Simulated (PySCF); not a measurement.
**CCSD(T)/def2-TZVP (core potential) run of RbNa (SMILES [Na][Rb])**

Aim: the energy change on altering one bond length of RbNa at CCSD(T)/def2-TZVP (core potential), from 2 runs. Input form: a Python script.

The results are computed with PySCF 2.14.0.

4 further runs of the same task are left out: 4 set aside as unsound or not needed.

### 1 The system as given

RbNa has 2 atoms, charge 0, and is taken as a singlet. SMILES: `[Na][Rb]`. The coordinates come from a PBE0-D4/def2-TZVP relaxation.

Bond lengths: Na1–Rb2 3.700 Å.

### 2 A single-point energy at CCSD(T)/def2-TZVP (core potential)

job.py reads:

```python
from pyscf import gto, cc

mol = gto.M(
    atom='''
Na       0.000000       0.000000      -0.211020
Rb       0.000000       0.000000       3.489100
''',
    ecp={'Rb': 'def2-svp'},
    max_memory=1860,
    basis='def2-tzvp',
    verbose=4,
    charge=0,
)

myscf = mol.RHF()
myscf.conv_tol = 1e-10
myscf.kernel()
if not myscf.converged:
    myscf = myscf.newton().run(myscf.mo_coeff, myscf.mo_occ)

mycc = cc.CCSD(myscf, frozen=1)
mycc.kernel()
e_t = mycc.ccsd_t()
energy = mycc.e_tot + e_t
print('E(%s) = %.9f' % ('CCSD(T)', energy))
```

Command:

```
$ OMP_NUM_THREADS=1 python job.py
```

What it wrote:

```text
PySCF version 2.14.0

[INPUT] num. atoms = 2
[INPUT] num. electrons = 20
[INPUT] charge = 0
[INPUT] spin (= nelec alpha-beta = 2S) = 0
[INPUT] symmetry False subgroup None
[INPUT] Mole.unit = angstrom
[INPUT] Symbol           X                Y                Z      unit          X                Y                Z       unit  Magmom
[INPUT]  1 Na     0.000000000000   0.000000000000  -0.211020000000 AA    0.000000000000   0.000000000000  -0.398770006806 Bohr   0.0
[INPUT]  2 Rb     0.000000000000   0.000000000000   3.489100000000 AA    0.000000000000   0.000000000000   6.593443421220 Bohr   0.0

nuclear repulsion = 14.1586067157498
number of shells = 25
number of NR pGTOs = 96
number of NR cGTOs = 65
basis = def2-tzvp
ecp = {'Rb': 'def2-svp'}

******** <class 'pyscf.scf.hf.RHF'> ********
method = RHF
initial guess = minao
damping factor = 0
level_shift factor = 0
DIIS = <class 'pyscf.scf.diis.CDIIS'>
diis_start_cycle = 1
diis_space = 8
diis_damp = 0
SCF conv_tol = 1e-10
SCF conv_tol_grad = None
SCF max_cycles = 50
direct_scf = True
direct_scf_tol = 1e-13
Set gradient conv threshold to 1e-05
Initial guess from minao.
init E= -182.826119050337
  HOMO = -0.202974134894689  LUMO = -0.0957438663943151  gap/eV = 2.91788
cycle= 1 E= -185.631786835408  delta_E= -2.81  |g|= 0.343  |ddm|=  2.3
  HOMO = -0.13618091461354  LUMO = 0.00483728613492477  gap/eV = 3.83730
cycle= 2 E= -185.650130417626  delta_E= -0.0183  |g|= 0.0354  |ddm|= 0.738
  HOMO = -0.142652945024601  LUMO = 0.001241270774008  gap/eV = 3.91556
cycle= 3 E= -185.650879098666  delta_E= -0.000749  |g|= 0.0076  |ddm|= 0.176
  HOMO = -0.142260434429275  LUMO = 0.000113135190833535  gap/eV = 3.87418
cycle= 4 E= -185.650992039989  delta_E= -0.000113  |g|= 0.00308  |ddm|= 0.0637
  HOMO = -0.142402617754946  LUMO = -0.000610018004466523  gap/eV = 3.85837
cycle= 5 E= -185.651020560743  delta_E= -2.85e-05  |g|= 0.000873  |ddm|= 0.0383
  HOMO = -0.142377578137499  LUMO = -0.00077822231023298  gap/eV = 3.85311
cycle= 6 E= -185.65102249964  delta_E= -1.94e-06  |g|= 0.000191  |ddm|= 0.00995
  HOMO = -0.142343044304617  LUMO = -0.000760793242297278  gap/eV = 3.85265
cycle= 7 E= -185.651022581143  delta_E= -8.15e-08  |g|= 5.25e-05  |ddm|= 0.00176
  HOMO = -0.142339370053016  LUMO = -0.000747576761138744  gap/eV = 3.85291
cycle= 8 E= -185.651022588544  delta_E= -7.4e-09  |g|= 1.35e-05  |ddm|= 0.000667
  HOMO = -0.14233666900563  LUMO = -0.000745771084911479  gap/eV = 3.85288
cycle= 9 E= -185.651022588906  delta_E= -3.62e-10  |g|= 1.79e-06  |ddm|= 0.000134
  HOMO = -0.142336294264979  LUMO = -0.000745288253355625  gap/eV = 3.85289
cycle= 10 E= -185.651022588915  delta_E= -8.47e-12  |g|= 4.28e-07  |ddm|= 2.34e-05
  HOMO = -0.142336238262189  LUMO = -0.000745262782947835  gap/eV = 3.85289
Extra cycle  E= -185.651022588914  delta_E= 7.96e-13  |g|= 1.59e-07  |ddm|= 2.29e-06
converged SCF energy = -185.651022588914

******** <class 'pyscf.cc.ccsd.CCSD'> ********
CC2 = 0
CCSD nocc = 9, nmo = 64
frozen orbitals 1
max_cycle = 50
direct = 0
conv_tol = 1e-07
conv_tol_normt = 1e-05
diis_space = 6
diis_start_cycle = 0
diis_start_energy_diff = 1e+09
Init t2, MP2 energy = -185.901823604708  E_corr(MP2) -0.250801015793804
Init E_corr(CCSD) = -0.250801015793839
cycle = 1  E_corr(CCSD) = -0.261302998517963  dE = -0.0105019827  norm(t1,t2) = 0.0604403
cycle = 2  E_corr(CCSD) = -0.26600384368301  dE = -0.00470084517  norm(t1,t2) = 0.0276766
cycle = 3  E_corr(CCSD) = -0.267874067560898  dE = -0.00187022388  norm(t1,t2) = 0.014483
cycle = 4  E_corr(CCSD) = -0.26825612855852  dE = -0.000382060998  norm(t1,t2) = 0.00405499
cycle = 5  E_corr(CCSD) = -0.268128177194617  dE = 0.000127951364  norm(t1,t2) = 0.00169157
cycle = 6  E_corr(CCSD) = -0.268117566409499  dE = 1.06107851e-05  norm(t1,t2) = 0.000680169
cycle = 7  E_corr(CCSD) = -0.268142350390517  dE = -2.4783981e-05  norm(t1,t2) = 0.000316826
cycle = 8  E_corr(CCSD) = -0.268138030480573  dE = 4.31990994e-06  norm(t1,t2) = 0.000107412
cycle = 9  E_corr(CCSD) = -0.268134578127971  dE = 3.4523526e-06  norm(t1,t2) = 4.69823e-05
cycle = 10  E_corr(CCSD) = -0.268135213139193  dE = -6.35011222e-07  norm(t1,t2) = 1.27805e-05
cycle = 11  E_corr(CCSD) = -0.26813524563842  dE = -3.24992268e-08  norm(t1,t2) = 4.97828e-06
CCSD converged
E(CCSD) = -185.9191578345526  E_corr = -0.2681352456384197
CCSD(T) correction = -0.00491869504022675
E(CCSD(T)) = -185.924076530
```

Run time: 8.7 s. Hardware: 1 thread of Arm Neoverse V1, shared host; peak memory 0.24 GiB.

### 3 The distorted shape, same level

calc.py reads:

```python
from pyscf import gto, scf, cc

system = gto.M(
    atom='''
Na   0.000000   0.000000  -4.651200
Rb   0.000000   0.000000   3.489100
''',
    basis='def2-tzvp',
    spin=0,
    max_memory=1860,
    verbose=4,
    ecp={'Rb': 'def2-svp'},
)

mf = scf.RHF(system)
mf.conv_tol = 1e-10
mf.kernel()
if not mf.converged:
    mf = mf.newton().run(mf.mo_coeff, mf.mo_occ)

mycc = cc.CCSD(mf, frozen=1)
mycc.kernel()
e_t = mycc.ccsd_t()
energy = mycc.e_tot + e_t
print('Final energy', energy)
```

Command:

```
$ OMP_NUM_THREADS=1 python calc.py
```

What it wrote:

```text
PySCF version 2.14.0

[INPUT] num. atoms = 2
[INPUT] num. electrons = 20
[INPUT] charge = 0
[INPUT] spin (= nelec alpha-beta = 2S) = 0
[INPUT] symmetry False subgroup None
[INPUT] Mole.unit = angstrom
[INPUT] Symbol           X                Y                Z      unit          X                Y                Z       unit  Magmom
[INPUT]  1 Na     0.000000000000   0.000000000000  -4.651200000000 AA    0.000000000000   0.000000000000  -8.789494150577 Bohr   0.0
[INPUT]  2 Rb     0.000000000000   0.000000000000   3.489100000000 AA    0.000000000000   0.000000000000   6.593443421220 Bohr   0.0

nuclear repulsion = 6.43570186370036
number of shells = 25
number of NR pGTOs = 96
number of NR cGTOs = 65
basis = def2-tzvp
ecp = {'Rb': 'def2-svp'}

******** <class 'pyscf.scf.hf.RHF'> ********
method = RHF
initial guess = minao
damping factor = 0
level_shift factor = 0
DIIS = <class 'pyscf.scf.diis.CDIIS'>
diis_start_cycle = 1
diis_space = 8
diis_damp = 0
SCF conv_tol = 1e-10
SCF conv_tol_grad = None
SCF max_cycles = 50
direct_scf = True
direct_scf_tol = 1e-13
Set gradient conv threshold to 1e-05
Initial guess from minao.
init E= -182.780158171026
  HOMO = -0.153226648629129  LUMO = -0.105506635079074  gap/eV = 1.29853
cycle= 1 E= -185.493350916438  delta_E= -2.71  |g|= 0.359  |ddm|= 2.46
  HOMO = -0.11818057216599  LUMO = -0.0481438884149712  gap/eV = 1.90580
cycle= 2 E= -185.54012552992  delta_E= -0.0468  |g|= 0.141  |ddm|= 2.63
  HOMO = -0.0766746541223583  LUMO = -0.0511587077628276  gap/eV = 0.69432
cycle= 3 E= -185.538726241154  delta_E= 0.0014  |g|= 0.119  |ddm|=    2
  HOMO = -0.0899439713454026  LUMO = -0.055110258075514  gap/eV = 0.94787
cycle= 4 E= -185.599924286168  delta_E= -0.0612  |g|= 0.0509  |ddm|= 1.38
  HOMO = -0.101943262616828  LUMO = -0.0430127868493173  gap/eV = 1.60358
cycle= 5 E= -185.606997654976  delta_E= -0.00707  |g|= 0.0178  |ddm|= 0.292
  HOMO = -0.10954589337404  LUMO = -0.0351192955909667  gap/eV = 2.02525
cycle= 6 E= -185.607807826498  delta_E= -0.00081  |g|= 0.00386  |ddm|= 0.131
  HOMO = -0.107663679927761  LUMO = -0.0352582845212552  gap/eV = 1.97025
cycle= 7 E= -185.607852332198  delta_E= -4.45e-05  |g|= 0.000738  |ddm|= 0.0409
  HOMO = -0.107508317127028  LUMO = -0.0352617173592265  gap/eV = 1.96593
cycle= 8 E= -185.607854099305  delta_E= -1.77e-06  |g|= 0.000253  |ddm|= 0.00853
  HOMO = -0.107574831030604  LUMO = -0.0352098032047223  gap/eV = 1.96915
cycle= 9 E= -185.60785425529  delta_E= -1.56e-07  |g|= 7.84e-05  |ddm|= 0.00232
  HOMO = -0.107569550884101  LUMO = -0.0352015879743206  gap/eV = 1.96923
cycle= 10 E= -185.607854270926  delta_E= -1.56e-08  |g|= 9.64e-06  |ddm|= 0.000536
  HOMO = -0.107569182077683  LUMO = -0.0351994137305383  gap/eV = 1.96928
cycle= 11 E= -185.607854271184  delta_E= -2.58e-10  |g|= 2.03e-06  |ddm|= 9.27e-05
  HOMO = -0.107570009684252  LUMO = -0.0351993105613815  gap/eV = 1.96931
cycle= 12 E= -185.607854271199  delta_E= -1.42e-11  |g|= 4.28e-07  |ddm|= 3.69e-05
  HOMO = -0.107570049384364  LUMO = -0.0351993153503258  gap/eV = 1.96931
Extra cycle  E= -185.607854271199  delta_E= -6.25e-13  |g|= 1.69e-07  |ddm|= 2.89e-06
converged SCF energy = -185.607854271199

******** <class 'pyscf.cc.ccsd.CCSD'> ********
CC2 = 0
CCSD nocc = 9, nmo = 64
frozen orbitals 1
max_cycle = 50
direct = 0
conv_tol = 1e-07
conv_tol_normt = 1e-05
diis_space = 6
diis_start_cycle = 0
diis_start_energy_diff = 1e+09
Init t2, MP2 energy = -185.861555448491  E_corr(MP2) -0.25370117729129
Init E_corr(CCSD) = -0.253701177291339
cycle = 1  E_corr(CCSD) = -0.265051792745442  dE = -0.0113506155  norm(t1,t2) = 0.183737
cycle = 2  E_corr(CCSD) = -0.275887839124748  dE = -0.0108360464  norm(t1,t2) = 0.152403
cycle = 3  E_corr(CCSD) = -0.277175020258248  dE = -0.00128718113  norm(t1,t2) = 0.104603
cycle = 4  E_corr(CCSD) = -0.284452185614782  dE = -0.00727716536  norm(t1,t2) = 0.0773087
cycle = 5  E_corr(CCSD) = -0.284325388546252  dE = 0.000126797069  norm(t1,t2) = 0.0107001
cycle = 6  E_corr(CCSD) = -0.283628862873253  dE = 0.000696525673  norm(t1,t2) = 0.00573471
cycle = 7  E_corr(CCSD) = -0.284103999071782  dE = -0.000475136199  norm(t1,t2) = 0.00547341
cycle = 8  E_corr(CCSD) = -0.283941237120859  dE = 0.000162761951  norm(t1,t2) = 0.00237529
cycle = 9  E_corr(CCSD) = -0.283954164572283  dE = -1.29274514e-05  norm(t1,t2) = 0.000695622
cycle = 10  E_corr(CCSD) = -0.283951214687808  dE = 2.94988448e-06  norm(t1,t2) = 0.000310355
cycle = 11  E_corr(CCSD) = -0.283947720501279  dE = 3.49418653e-06  norm(t1,t2) = 0.000159136
cycle = 12  E_corr(CCSD) = -0.283952179613138  dE = -4.45911186e-06  norm(t1,t2) = 0.000117949
cycle = 13  E_corr(CCSD) = -0.283950312409538  dE = 1.8672036e-06  norm(t1,t2) = 3.25729e-05
cycle = 14  E_corr(CCSD) = -0.283950836547492  dE = -5.24137954e-07  norm(t1,t2) = 1.22272e-05
cycle = 15  E_corr(CCSD) = -0.283950881824592  dE = -4.52771003e-08  norm(t1,t2) = 4.04081e-06
CCSD converged
E(CCSD) = -185.8918051530239  E_corr = -0.2839508818245925
CCSD(T) correction = -0.0149928758604878
Final energy -185.9067980288844
```

It took 9.6 s on 1 thread of Arm Neoverse V1, shared host; peak memory 0.23 GiB.

### 4 Results

Level: CCSD(T)/def2-TZVP (core potential), 1 core orbital frozen.

| quantity | value |
| --- | --- |
| first shape: total energy | -185.92408 Eh |
| first shape: dipole moment (Hartree–Fock density) | 4.42 D |
| first shape: HOMO energy (Hartree–Fock orbitals) | -3.87 eV |
| first shape: LUMO energy (Hartree–Fock orbitals) | -0.02 eV |
| first shape: HOMO–LUMO gap (Hartree–Fock orbitals) | 3.85 eV |
| first shape: correlation energy (1 core orbital frozen) | -273.1 mEh |
| first shape: (T) correction | -4.92 mEh |
| first shape: T1 diagnostic | 0.015 |
| distorted shape: total energy | -185.90680 Eh |
| distorted shape: dipole moment (Hartree–Fock density) | 8.22 D |
| distorted shape: HOMO energy (Hartree–Fock orbitals) | -2.93 eV |
| distorted shape: LUMO energy (Hartree–Fock orbitals) | -0.96 eV |
| distorted shape: HOMO–LUMO gap (Hartree–Fock orbitals) | 1.97 eV |
| distorted shape: correlation energy (1 core orbital frozen) | -298.9 mEh |
| distorted shape: (T) correction | -14.99 mEh |
| distorted shape: T1 diagnostic | 0.066 |
| energy change with the Na1–Rb2 bond stretched from 3.700 to 8.140 Å | 0.470 eV |

**Reading.** One bond (distorted shape) is far stretched, which a spin-restricted single reference describes badly; perturbation theory on it can break down and give far too much correlation. With the Na1–Rb2 bond stretched from 3.700 to 8.140 Å the energy rises by 0.47 eV (10.8 kcal/mol). The first shape isn't relaxed at this level, so the change isn't measured from a minimum. A restricted reference can't describe the breaking bond well at this length. The triples (first shape) make up 1.8 % of the correlation energy. The T1 diagnostic (distorted shape) of 0.066 is above the customary mark for such species, so a single reference may not serve. The triples (distorted shape) make up 5.0 % of the correlation energy.
